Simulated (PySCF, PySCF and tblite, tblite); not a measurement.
# C9H6O: conformers and averaged spectra

Aim: find the conformers of C9H6O (`C#CC(=O)c1ccccc1`), weigh them, and average their properties.

Programs: PySCF 2.14.0 with density-fitted response routines of our own, and tblite 0.8.0. All values are computed, except where a source is named. Atoms count from 0 throughout.

### Step 1. The starting structure

16 atoms, charge 0, multiplicity 1; geometry from: MMFF94s geometry.

Bonds of the start (Å): C0–C1 1.21, C0–H10 1.06, C1–C2 1.44, C2–C4 1.50, C2–O3 1.21, C4–C5 1.41, C4–C9 1.40, C5–C6 1.39, C5–H11 1.08, C6–C7 1.39, C6–H12 1.08, C7–C8 1.40, C7–H13 1.09, C8–C9 1.39, C8–H14 1.09, C9–H15 1.09.

### Step 2. GFN2-xTB relaxation, conformer 1

What the job is given:

```
{"job": {"xc": "GFN2-xTB", "basis": "xTB", "kind": "relax"}, "charge": 0, "multiplicity": 1}
C      3.690800     0.099700    -0.619200
C      2.672400    -0.462300    -0.296000
C      1.490400    -1.178500     0.121100
O      1.566800    -2.344400     0.433300
C      0.181700    -0.448700     0.133300
C      0.066800     0.900200    -0.245900
C     -1.172900     1.538100    -0.220800
C     -2.304700     0.835300     0.180300
C     -2.203900    -0.512800     0.545500
C     -0.971100    -1.148200     0.524200
H      4.578400     0.592100    -0.911900
H      0.934500     1.474700    -0.552600
H     -1.261900     2.582100    -0.493900
H     -3.274200     1.326000     0.192600
H     -3.098400    -1.051200     0.853100
H     -0.902500    -2.193300     0.822100
```

On the command line:

```console
$ OMP_NUM_THREADS=1 python ens_run.py task.json out
```

The driver reads the study from task.json and runs its stages one after another.

The log of the run:

```text
step      E/eV     max force
  0    -715.29987    0.675
  1    -715.30910    1.427
  2    -715.32268    0.725
  3    -715.33416    0.498
  4    -715.34047    0.180
  5    -715.34412    0.171
  6    -715.34645    0.152
  7    -715.34920    0.107
  8    -715.35020    0.087
  9    -715.35097    0.066
 10    -715.35127    0.041
 11    -715.35141    0.029
 12    -715.35141    0.029
 13    -715.35147    0.027
 14    -715.35157    0.103
 15    -715.35163    0.087
 16    -715.35170    0.042
 17    -715.35179    0.023
 18    -715.35195    0.068
 19    -715.35208    0.060
 20    -715.35223    0.041
 21    -715.35241    0.047
 22    -715.35264    0.078
 23    -715.35291    0.075
 24    -715.35320    0.051
 25    -715.35348    0.041
 26    -715.35368    0.038
 27    -715.35379    0.029
 28    -715.35386    0.022
 29    -715.35394    0.020
 30    -715.35403    0.028
 31    -715.35408    0.021
 32    -715.35411    0.013
 33    -715.35413    0.015
 34    -715.35417    0.024
 35    -715.35421    0.026
 36    -715.35424    0.018
 37    -715.35426    0.009
 38    -715.35427    0.010
 39    -715.35428    0.013
 40    -715.35429    0.010
 41    -715.35429    0.004
```

Gain 0.054 eV; displacement 0.05 Å root mean square.

### Step 3. DFT optimisation, start 1: PBE0-D3(BJ)/def2-SVP

What the job is given:

```
{"job": {"kind": "geom", "xc": "PBE0", "basis": "def2-SVP", "d3": "d3bj", "grid": 1, "maxiter": 40}, "charge": 0, "multiplicity": 1}
C      3.618549     0.136321    -0.619182
C      2.610196    -0.426028    -0.287622
C      1.462816    -1.197348     0.127169
O      1.569203    -2.363089     0.446033
C      0.175527    -0.463557     0.131883
C     -0.065772     0.611744    -0.721674
C     -1.283005     1.265232    -0.678813
C     -2.264200     0.855157     0.210864
C     -2.029831    -0.213491     1.062688
C     -0.816233    -0.870801     1.024235
H      4.484327     0.654157    -0.914106
H      0.700879     0.928923    -1.413494
H     -1.470052     2.098028    -1.340585
H     -3.213016     1.370533     0.240582
H     -2.795327    -0.530855     1.755090
H     -0.611145    -1.706249     1.677417
```

The log of the run:

```text
step      E/eV     max force
  0    -11453.99483   1.0375
  1    -11454.07089   0.5691
  2    -11454.09581   0.2009
  3    -11454.09598   1.3424
  4    -11454.11000   0.2642
  5    -11454.11505   0.8033
  6    -11454.11996   0.2939
  7    -11454.11775   0.4583
  8    -11454.12359   0.1553
  9    -11454.12493   0.1605
 10    -11454.12534   0.1123
 11    -11454.12537   0.0708
 12    -11454.12556   0.0344
 13    -11454.12559   0.0316
 14    -11454.12562   0.0130
```

Run time: 3.7 min. Hardware: 1 thread of Arm Neoverse V1, shared host; peak memory 0.68 GiB.

Gain 0.131 eV; displacement 0.33 Å root mean square.

### Step 4. Shieldings, conformer 1: WP04/pcSseg-1 in chloroform

What the job is given:

```
{"job": {"xc": "WP04", "basis": "pcSseg-1", "solvent": "chloroform", "kind": "nmr", "pop": true}, "charge": 0, "multiplicity": 1}
C      3.593206    -0.010379    -0.954787
C      2.638839    -0.471523    -0.366259
C      1.524484    -1.065375     0.367772
O      1.696215    -2.067633     1.028072
C      0.203438    -0.388230     0.265134
C      0.012717     0.761844    -0.508742
C     -1.244195     1.357543    -0.571765
C     -2.311422     0.807612     0.137606
C     -2.124688    -0.340263     0.911774
C     -0.872062    -0.937307     0.975531
H      4.447348     0.388238    -1.472420
H      0.855228     1.185161    -1.060531
H     -1.392670     2.254823    -1.176596
H     -3.297157     1.276720     0.087832
H     -2.963133    -0.767649     1.466641
H     -0.693231    -1.834904     1.571225
```

The log of the run:

```text
coarse grid: 14584 points
cycle   1  E = -431.1884714196  dE =  1.618e+00  |g| = 1.142e+00  |ddm| = 4.342e+00
cycle   2  E = -430.3089968444  dE =  8.795e-01  |g| = 2.304e+00  |ddm| = 4.142e+00
cycle   3  E = -431.3997778937  dE = -1.091e+00  |g| = 4.205e-01  |ddm| = 3.541e+00
cycle   4  E = -431.4401790758  dE = -4.040e-02  |g| = 1.169e-01  |ddm| = 5.434e-01
cycle   5  E = -431.4429806841  dE = -2.802e-03  |g| = 4.594e-02  |ddm| = 1.425e-01
cycle   6  E = -431.4434711628  dE = -4.905e-04  |g| = 1.345e-02  |ddm| = 5.351e-02
cycle   7  E = -431.4435098795  dE = -3.872e-05  |g| = 6.321e-03  |ddm| = 1.378e-02
cycle   8  E = -431.4435183639  dE = -8.484e-06  |g| = 2.234e-03  |ddm| = 5.133e-03
final grid: 144312 points
cycle   9  E = -431.5505469214  dE = -3.790e-05  |g| = 1.131e-02  |ddm| = 8.651e-02
cycle  10  E = -431.5504342710  dE =  1.127e-04  |g| = 2.491e-02  |ddm| = 3.176e-02
cycle  11  E = -431.5505748337  dE = -1.406e-04  |g| = 3.158e-03  |ddm| = 2.267e-02
cycle  12  E = -431.5505772444  dE = -2.411e-06  |g| = 7.052e-04  |ddm| = 3.043e-03
cycle  13  E = -431.5505773325  dE = -8.808e-08  |g| = 3.153e-04  |ddm| = 7.805e-04
cycle  14  E = -431.5505773522  dE = -1.972e-08  |g| = 1.134e-04  |ddm| = 2.959e-04
cycle  15  E = -431.5505773550  dE = -2.826e-09  |g| = 3.242e-05  |ddm| = 1.195e-04
cycle  16  E = -431.5505773553  dE = -2.531e-10  |g| = 1.158e-05  |ddm| = 3.871e-05
converged SCF energy = -431.5505773553

GIAO shielding tensors (ppm)
atom      isotropic    diamagn.    paramagn.     s11        s22        s33       span
  0 C       87.245     256.752    -169.506     25.838     27.434    208.464    182.625
  1 C       95.423     254.234    -158.811     -3.125      1.919    287.475    290.600
  2 C       -6.838     247.096    -253.935    -99.457      6.620     72.322    171.779
  3 O     -252.798     401.216    -654.014   -740.418   -382.934    364.957   1105.375
  4 C       31.246     262.742    -231.496    -54.370     -1.051    149.159    203.529
  5 C       33.720     252.003    -218.283    -66.683      6.377    161.466    228.149
  6 C       38.407     254.305    -215.899    -71.109     22.927    163.402    234.511
  7 C       30.607     254.010    -223.403    -82.790     12.384    162.228    245.018
  8 C       38.401     254.801    -216.400    -70.100     21.791    163.512    233.612
  9 C       37.713     250.648    -212.935    -69.226     10.981    171.383    240.609
 10 H       27.918      32.759      -4.841     23.610     24.674     35.468     11.858
 11 H       23.409      32.990      -9.581     19.425     22.443     28.360      8.934
 12 H       24.065      30.288      -6.224     20.733     24.176     27.286      6.553
 13 H       23.920      28.813      -4.893     20.856     23.849     27.055      6.199
 14 H       24.073      29.099      -5.026     20.614     24.483     27.123      6.508
 15 H       23.320      32.571      -9.250     19.047     23.299     27.615      8.568
```

Wall time 35 s (1 thread of Arm Neoverse V1, shared host); peak memory 1.1 GiB.

This run: HOMO -8.78 eV, LUMO -4.47 eV; dipole 4.48 D.

### Step 5. Single-point energy, conformer 1: CAM-B3LYP/def2-SVPD in chloroform

The job, as its differences from that of step 4:

```diff
@@ -1,2 +1,2 @@
-{"job": {"xc": "WP04", "basis": "pcSseg-1", "solvent": "chloroform", "kind": "nmr", "pop": true}, "charge": 0, "multiplicity": 1}
+{"job": {"xc": "CAM-B3LYP", "basis": "def2-SVPD", "solvent": "chloroform", "kind": "sp"}, "charge": 0, "multiplicity": 1}
 C      3.593206    -0.010379    -0.954787
```

The log of the run:

```text
coarse grid: 14584 points
cycle   1  E = -420.9730535771  dE =  1.967e+00  |g| = 8.132e-01  |ddm| = 2.343e+01
cycle   2  E = -420.7713395212  dE =  2.017e-01  |g| = 1.357e+00  |ddm| = 6.053e+00
cycle   3  E = -421.1146139423  dE = -3.433e-01  |g| = 9.099e-02  |ddm| = 4.003e+00
cycle   4  E = -421.1163342622  dE = -1.720e-03  |g| = 5.169e-02  |ddm| = 5.397e-01
cycle   5  E = -421.1169601034  dE = -6.258e-04  |g| = 1.225e-02  |ddm| = 2.374e-01
cycle   6  E = -421.1169910281  dE = -3.092e-05  |g| = 6.074e-03  |ddm| = 5.477e-02
cycle   7  E = -421.1170015617  dE = -1.053e-05  |g| = 1.820e-03  |ddm| = 2.544e-02
cycle   8  E = -421.1170026531  dE = -1.091e-06  |g| = 5.735e-04  |ddm| = 8.659e-03
final grid: 144312 points
cycle   9  E = -421.2104117104  dE = -3.689e-05  |g| = 2.782e-03  |ddm| = 2.657e-01
cycle  10  E = -421.2104119528  dE = -2.424e-07  |g| = 2.986e-03  |ddm| = 2.705e-02
cycle  11  E = -421.2104138641  dE = -1.911e-06  |g| = 6.782e-04  |ddm| = 1.587e-02
cycle  12  E = -421.2104139469  dE = -8.281e-08  |g| = 1.989e-04  |ddm| = 2.429e-03
cycle  13  E = -421.2104139558  dE = -8.894e-09  |g| = 6.765e-05  |ddm| = 1.115e-03
cycle  14  E = -421.2104139571  dE = -1.313e-09  |g| = 2.346e-05  |ddm| = 2.750e-04
cycle  15  E = -421.2104139573  dE = -1.950e-10  |g| = 1.093e-05  |ddm| = 1.012e-04
converged SCF energy = -421.2104139573
```

Wall time 31 s (1 thread of Arm Neoverse V1, shared host); peak memory 1.1 GiB.

In short: HOMO -8.88 eV, LUMO -1.36 eV; dipole 4.41 D.

### Step 6. Couplings, conformer 1: B3LYP/pcSseg-1+pcJ-1

The job, as its differences from that of step 5:

```diff
@@ -1,2 +1,2 @@
-{"job": {"xc": "CAM-B3LYP", "basis": "def2-SVPD", "solvent": "chloroform", "kind": "sp"}, "charge": 0, "multiplicity": 1}
+{"job": {"xc": "B3LYP", "basis": {"default": "pcSseg-1", "H": "pcJ-1"}, "nuclei": ["H", "F", "P", "Si", "B"], "kind": "j"}, "charge": 0, "multiplicity": 1}
 C      3.593206    -0.010379    -0.954787
```

The log of the run:

```text
coarse grid: 14584 points
cycle   1  E = -421.4323792143  dE =  1.712e+00  |g| = 8.913e-01  |ddm| = 4.215e+00
cycle   2  E = -420.8076554878  dE =  6.247e-01  |g| = 1.952e+00  |ddm| = 4.021e+00
cycle   3  E = -421.5759092777  dE = -7.683e-01  |g| = 2.785e-01  |ddm| = 3.291e+00
cycle   4  E = -421.5937338182  dE = -1.782e-02  |g| = 9.767e-02  |ddm| = 3.946e-01
cycle   5  E = -421.5954388358  dE = -1.705e-03  |g| = 4.867e-02  |ddm| = 1.215e-01
cycle   6  E = -421.5959800872  dE = -5.413e-04  |g| = 1.874e-02  |ddm| = 5.011e-02
cycle   7  E = -421.5960639781  dE = -8.389e-05  |g| = 4.942e-03  |ddm| = 1.376e-02
cycle   8  E = -421.5960692123  dE = -5.234e-06  |g| = 1.952e-03  |ddm| = 5.603e-03
final grid: 144312 points
cycle   9  E = -421.6886565739  dE = -2.991e-05  |g| = 7.758e-03  |ddm| = 3.906e-02
cycle  10  E = -421.6886172874  dE =  3.929e-05  |g| = 1.531e-02  |ddm| = 2.232e-02
cycle  11  E = -421.6886697226  dE = -5.244e-05  |g| = 2.453e-03  |ddm| = 1.701e-02
cycle  12  E = -421.6886710718  dE = -1.349e-06  |g| = 4.973e-04  |ddm| = 2.427e-03
cycle  13  E = -421.6886711256  dE = -5.374e-08  |g| = 2.232e-04  |ddm| = 5.791e-04
cycle  14  E = -421.6886711370  dE = -1.143e-08  |g| = 8.050e-05  |ddm| = 2.162e-04
cycle  15  E = -421.6886711383  dE = -1.314e-09  |g| = 3.286e-05  |ddm| = 9.871e-05
cycle  16  E = -421.6886711386  dE = -2.556e-10  |g| = 7.215e-06  |ddm| = 3.850e-05
converged SCF energy = -421.6886711386

Indirect spin-spin couplings (Hz)
  i      j    bonds     total        FC       PSO       DSO        SD
 10 H   15 H    6     -0.213    -0.031     0.710    -0.892         -
 11 H   12 H    3      8.773     8.952     0.061    -0.239         -
 11 H   13 H    4      0.791     1.087     1.436    -1.732         -
 11 H   14 H    5      0.408     0.715     1.446    -1.753         -
 11 H   15 H    4      1.424     1.738     1.498    -1.812         -
 12 H   13 H    3      8.311     8.540     0.181    -0.410         -
 12 H   14 H    4      0.763     1.082     1.490    -1.809         -
 12 H   15 H    5      0.417     0.724     1.456    -1.764         -
 13 H   14 H    3      8.200     8.419     0.191    -0.410         -
 13 H   15 H    4      0.913     1.214     1.448    -1.749         -
 14 H   15 H    3      8.939     9.129     0.126    -0.317         -
```

Wall time 42 s (1 thread of Arm Neoverse V1, shared host); peak memory 1 GiB.

In short: HOMO -7.50 eV, LUMO -2.47 eV; dipole 3.41 D.

### Step 7. Averages: properties at WP04/pcSseg-1 in chloroform

What the job is given:

```
{"job": {"study": "conf", "smiles": "C#CC(=O)c1ccccc1", "search": {"seed": 4656, "n_embed": 90, "ff_keep": 14, "window": 3.0, "nmax": 8, "temps": [220, 260, 298.15, 340, 380], "t_ref": 298.15, "order": 0.001, "geom": true}, "level": {"nmr": {"xc": "WP04", "basis": "pcSseg-1", "solvent": "chloroform"}, "sp": {"xc": "CAM-B3LYP", "basis": "def2-SVPD", "solvent": "chloroform"}, "j": {"xc": "B3LYP", "basis": {"default": "pcSseg-1", "H": "pcJ-1"}, "nuclei": ["H", "F", "P", "Si", "B"], "top": 4}}, "kind": "conf"}, "charge": 0, "multiplicity": 1}
C      3.593206    -0.010379    -0.954787
C      2.638839    -0.471523    -0.366259
C      1.524484    -1.065375     0.367772
O      1.696215    -2.067633     1.028072
C      0.203438    -0.388230     0.265134
C      0.012717     0.761844    -0.508742
C     -1.244195     1.357543    -0.571765
C     -2.311422     0.807612     0.137606
C     -2.124688    -0.340263     0.911774
C     -0.872062    -0.937307     0.975531
H      4.447348     0.388238    -1.472420
H      0.855228     1.185161    -1.060531
H     -1.392670     2.254823    -1.176596
H     -3.297157     1.276720     0.087832
H     -2.963133    -0.767649     1.466641
H     -0.693231    -1.834904     1.571225
```

The log of the run:

```text
conformer  sym    E(xTB)   E(DFT)   G(298.15 K)  weight  dipole/D
    1     Cs      0.000    0.000    0.000   1.0000    4.408

mean shielding (ppm) by class
class atoms           220 K      260 K   298.15 K      340 K      380 K
  0 C  0             87.245     87.245     87.245     87.245     87.245
  1 C  1             95.423     95.423     95.423     95.423     95.423
  2 C  2             -6.838     -6.838     -6.838     -6.838     -6.838
  3 O  3           -252.798   -252.798   -252.798   -252.798   -252.798
  4 C  4             31.246     31.246     31.246     31.246     31.246
  5 C  5,9           35.716     35.716     35.716     35.716     35.716
  6 C  6,8           38.404     38.404     38.404     38.404     38.404
  7 C  7             30.607     30.607     30.607     30.607     30.607
  8 H  10            27.918     27.918     27.918     27.918     27.918
  9 H  11,15         23.365     23.365     23.365     23.365     23.365
 10 H  12,14         24.069     24.069     24.069     24.069     24.069
 11 H  13             23.92      23.92      23.92      23.92      23.92
```

Run time: 1.8 min. Hardware: 1 thread of Arm Neoverse V1, shared host. 

The search (ETKDG and KDG, MMFF94s, GFN2-xTB) embedded 90 structures, kept 1 distinct ones after the force field and 1 after xTB; 1 was carried on (window 3.0 kcal/mol at the search's own energies). Energies: CAM-B3LYP/def2-SVPD in chloroform with D3(BJ).

The conformers at 298 K:

```tsv
no.	group	mirror pair	ΔE xTB	ΔE DFT	ΔG	weight (%)	μ (D)	O3–C2–C4–C5 (°)	A, B, C (GHz)
1	Cs	no	0.00	0.00	0.00	100.0	4.41	-179	2.94, 0.97, 0.73
```

Energies in kcal/mol. ΔG holds xTB vibrations and rotation, symmetry numbers and mirror pairs.

Shifts against references run at the same level (1H TMS 31.55, 17O H2O 324.9, 13C TMS 173.1 ppm of shielding), by class of atoms, at 298 K:

```tsv
atoms	environment	average
C2	carbonyl carbon of an ynone	180.0
C7	aromatic CH	142.5
C4	substituted aromatic carbon	141.9
C5, C9	aromatic CH	137.4
C6, C8	aromatic CH	134.7
C0	terminal alkyne carbon	85.9
C1	alkyne carbon	77.7
H11, H15	hydrogen on an aromatic CH	8.18
H13	hydrogen on an aromatic CH	7.63
H12, H14	hydrogen on an aromatic CH	7.48
H10	hydrogen on a terminal alkyne carbon	3.63
O3	ketone oxygen	577.7
```

Couplings (Hz, B3LYP/pcSseg-1+pcJ-1; one pair named for each class), from conformers that hold 100 % of the weight:

```tsv
pair	bonds	average
H11–H12	3	8.9
H12–H13	3	8.3
H11–H15	4	1.4
H11–H13	4	0.8
H12–H14	4	0.8
```

Effective distances for nuclear Overhauser effects, ⟨r⁻⁶⟩^(−1/6) over all pairs of two classes (Å): H12···H13 2.49; H11···H12 2.80.

### Step 8. Results

| quantity | value |
| --- | --- |
| conformers | 1; the first in weight is no. 1 (Cs), 100 % at 298 K |
| root-mean-square dipole | 4.41 D |
| averaged 13C shifts (WP04/pcSseg-1 in chloroform) | 180.0, 142.5, 141.9, 137.4, 134.7, 85.9, 77.7 ppm |
| averaged 1H shifts (WP04/pcSseg-1 in chloroform) | 8.18, 7.63, 7.48, 3.63 ppm |

What this shows: The search found one conformer in the window, so the averages are its own values.
